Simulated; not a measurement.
# CuH6Os: one candidate of a structure search, part 3 of 3

The task: take a trial cell of CuH6Os to zero force and stress.

DFT PBE, scalar-relativistic, plane waves, PAW.

## Step 8: What came out

What follows sums up all 3 parts. Changes of volume or cell count from the first structure of part 1.

```
                                                              quantity                                                                      value
                                symmetry at the end (tolerance 0.05 Å)                                                space group Fm-3m (No. 225)
                                                     conventional cell  a = 6.730 Å, b = 6.730 Å, c = 6.730 Å, α = 90.00°, β = 90.00°, γ = 90.00°
                                                                volume                                                               9.53 Å³/atom
energy over the elements (uncorrected; H, N, O, F and Cl as molecules)                                                              +0.65 eV/atom
                                                       gap on the mesh                                                               none (metal)
                                                          total moment                                                               1.67 μB/cell
```

What this shows: The space group Fm-3m (No. 225) is kept, and the volume per atom shrinks by 0.9 % from the first guess. The formation energy is positive, so the separate elements lie lower. No finished test with a distortion of lower symmetry is shown, so the end may be a saddle point. The runs treat Os without spin-orbit coupling. Other magnetic orders were not searched.

Wall time of the runs with 8 atoms in the input, where recorded: PBE single point (2 runs), 1.6 to 6.6 s each; PBE cell relaxation (2 runs), 6.8 to 84 s each. They ran on one thread of Arm Neoverse V1. Launch command: `dft run input.yaml --threads 1 --pin off --max-ram 2048MiB --backend cpu --events-out ev --progress --plain --runs-dir out`. The times give a sense of scale, and aren't a controlled comparison. The hosts were shared, and the program was a development build.
